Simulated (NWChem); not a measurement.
# [SnCl3]− (SMILES [Cl][Sn-]([Cl])[Cl]) at 3 levels

We compute a comparison of 3 runs (HF/STO-3G, HF/3-21G, B2PLYP/def2-TZVP) of [SnCl3]−. 

Program for the calculation: NWChem 7.3.0.

### 1 Starting point

[SnCl3]−: 4 atoms, total charge -1, spin state singlet. As SMILES, `[Cl][Sn-]([Cl])[Cl]`. The shape comes from GFN2-xTB, which is rough for such elements, and wasn't checked as a minimum.

Bond lengths: Sn1–Cl2 2.492 Å, Sn1–Cl3 2.493 Å, Sn1–Cl4 2.493 Å. Angles: Cl2–Sn1–Cl3 100.6°, Cl2–Sn1–Cl4 100.6°, Cl3–Sn1–Cl4 100.6°.

### 2 Energy and forces at HF/STO-3G (run 1)

Input file cl3sn.nw:

```
start cl3sn
memory 2200 mb
charge -1
geometry noautosym nocenter noautoz
  Sn      -0.003550       0.004980       0.857930
  Cl       2.216020      -0.032230      -0.275220
  Cl      -1.079450       1.931550      -0.303050
  Cl      -1.133010      -1.904300      -0.279660
end
basis spherical bse
  * library STO-3G
end
scf
  thresh 1e-08
  maxiter 80
end
task scf gradient
```

On the command line:

```console
$ nwchem cl3sn.nw > cl3sn.out
```

What it wrote:

```text
[...]
  functions       =    54
[...]
  wavefunction    = RHF
[...]
         Total SCF energy =  -7327.213670248534
      One-electron energy = -11480.693870092395
      Two-electron energy =   3492.600669656996
 Nuclear repulsion energy =    660.879530186864
        Time for solution =      3.9s
[...]
                         RHF ENERGY GRADIENTS
    atom               coordinates                        gradient
                 x          y          z           x          y          z
   1 Sn     -0.006709   0.009411   1.621253    0.000135  -0.000045   0.004951
   2 Cl      4.187671  -0.060906  -0.520090    0.026575  -0.000363  -0.001467
   3 Cl     -2.039865   3.650100  -0.572681   -0.013041   0.023310  -0.001904
   4 Cl     -2.141078  -3.598605  -0.528481   -0.013669  -0.022902  -0.001580
[...]
```

It took 6 s on 1 thread of Intel Xeon Platinum 8488C (Sapphire Rapids), shared host; peak memory 0.1 GiB.

### 3 Energy and gradient at HF/3-21G (run 2)

Input file cl3sn.nw:

```
start cl3sn
title "Cl3Sn"
memory 2200 mb
charge -1
geometry units angstroms noautosym nocenter noautoz
 Sn      -0.003550       0.004980       0.857930
 Cl       2.216020      -0.032230      -0.275220
 Cl      -1.079450       1.931550      -0.303050
 Cl      -1.133010      -1.904300      -0.279660
end
basis spherical bse
 * library 3-21G
end
scf
 thresh 1e-08
 maxiter 80
end
task scf gradient
```

On the command line:

```console
$ nwchem cl3sn.nw > cl3sn.out
```

What it wrote:

```text
[...]
  functions       =    70
[...]
  wavefunction    = RHF
[...]
         Total SCF energy =  -7368.458419714778
      One-electron energy = -11508.856203020901
      Two-electron energy =   3479.518253119259
 Nuclear repulsion energy =    660.879530186864
        Time for solution =      5.4s
[...]
                         RHF ENERGY GRADIENTS
    atom               coordinates                        gradient
                 x          y          z           x          y          z
   1 Sn     -0.006709   0.009411   1.621253    0.000282  -0.000239  -0.028216
   2 Cl      4.187671  -0.060906  -0.520090   -0.009048   0.000190   0.009419
   3 Cl     -2.039865   3.650100  -0.572681    0.004264  -0.007660   0.009424
   4 Cl     -2.141078  -3.598605  -0.528481    0.004502   0.007710   0.009374
[...]
```

Wall time 7.8 s (1 thread of Intel Xeon Platinum 8488C (Sapphire Rapids), shared host); peak memory 0.1 GiB.

### 4 The energy at B2PLYP/def2-TZVP (core potential) (run 3)

Input file sp.nw:

```
start sp
title "Cl3Sn"
memory 2200 mb
charge -1
geometry units angstroms noautosym nocenter noautoz
   Sn    -0.003550     0.004980     0.857930
   Cl     2.216020    -0.032230    -0.275220
   Cl    -1.079450     1.931550    -0.303050
   Cl    -1.133010    -1.904300    -0.279660
end
basis spherical bse
   * library def2-TZVP
end
ecp bse
   Sn library def2-TZVP
end
dft
   xc hfexch 0.53 becke88 0.47 lyp 0.73 mp2 0.27
   dftmp2 semidirect
   grid fine
   convergence energy 1e-08
   iterations 100
   mulliken
   print medium
end
mp2
   freeze core 19
end
task dft energy
```

On the command line:

```console
$ nwchem sp.nw > sp.out
```

What it wrote:

```text
[...]
          Wavefunction type:  closed shell.
          No. of atoms     :     4
          No. of electrons :    74
[...]
          Charge           :    -1
          Spin multiplicity:     1
[...]
          AO basis - number of functions:   161
[...]
              XC Information
              --------------
                     Hartree-Fock (Exact) Exchange  0.530
                    Becke 1988 Exchange Functional  0.470
              Lee-Yang-Parr Correlation Functional  0.730
[...]
 d= 0,ls=0.0,diis     1  -1594.2051949097 -1.95D+03  1.38D-02  2.01D+00     6.8
[...]
 d= 0,ls=0.0,diis    10  -1594.3230948140 -2.55D-09  1.63D-07  7.17D-10    54.8
         Total DFT energy =    -1594.323094814024
      One electron energy =    -3011.691574414344
           Coulomb energy =     1161.896781173584
    Exchange-Corr. energy =     -102.284970914499
 Nuclear repulsion energy =      357.756669341235
[...]
      Total Density - Mulliken Population Analysis
     ---------------------------------------------
    Atom       Charge   Shell Charges
 -----------   ------   -------------------------------------------------------
    1 Sn  22    21.26   0.29 -0.79  1.58  0.92  1.17  0.65 -0.40  6.36  0.48  0.56  0.18  8.91  1.10  0.17  0.00  0.05
    2 Cl  17    17.58   2.01  0.44  1.52  1.11  0.87  4.19  1.68  1.12  2.79  1.85  0.00  0.01  0.00
    3 Cl  17    17.58   2.01  0.44  1.52  1.11  0.87  4.19  1.68  1.12  2.79  1.85  0.00  0.01  0.00
    4 Cl  17    17.58   2.01  0.44  1.52  1.11  0.87  4.19  1.68  1.12  2.79  1.85  0.00  0.01  0.00
[...]
  Basis functions       =    161
[...]
```

Wall time 70 s (1 thread of Intel Xeon Platinum 8488C (Sapphire Rapids), shared host); peak memory 1.2 GiB.

### 5 The series

| run | level | task | iteration cap | energy (Eh) | HOMO energy (eV) | LUMO energy (eV) | HOMO–LUMO gap (eV) | wall time |
| --- | --- | --- | --- | --- | --- | --- | --- | --- |
| 1 | HF/STO-3G | gradient | 80 | -7327.213670 | -0.61 | 12.15 | 12.76 | 6 s |
| 2 | HF/3-21G | gradient | 80 | -7368.458420 | -4.67 | 6.25 | 10.92 | 7.8 s |
| 3 | B2PLYP/def2-TZVP (core potential) | energy | 100 | -1594.609431 | -3.34 | 4.55 | 7.90 | 70 s |

### 6 Outcome

```
                                                    quantity           value
                                         run 3: total energy  -1594.60943 Eh
                    run 3: HOMO energy (SCF part's orbitals)        -3.34 eV
                    run 3: LUMO energy (SCF part's orbitals)         4.55 eV
run 3: HOMO–LUMO gap (to an unbound level, set by the basis)         7.90 eV
```

The HOMO–LUMO gap runs from 7.90 eV (B2PLYP/def2-TZVP) to 12.76 eV (HF/STO-3G). The two ends differ in method and basis and core potential. The empty levels of an anion lie above zero and hang on the basis. A double hybrid's value is that of its SCF part. Some runs of one species differ in core potentials or relativity; totals across that change don't compare. In run 1 the basis is minimal, so the values are rough. In runs 1, 2 relativity is left out where basis or elements ask for it. All runs together took 84 s, the longest 70 s.
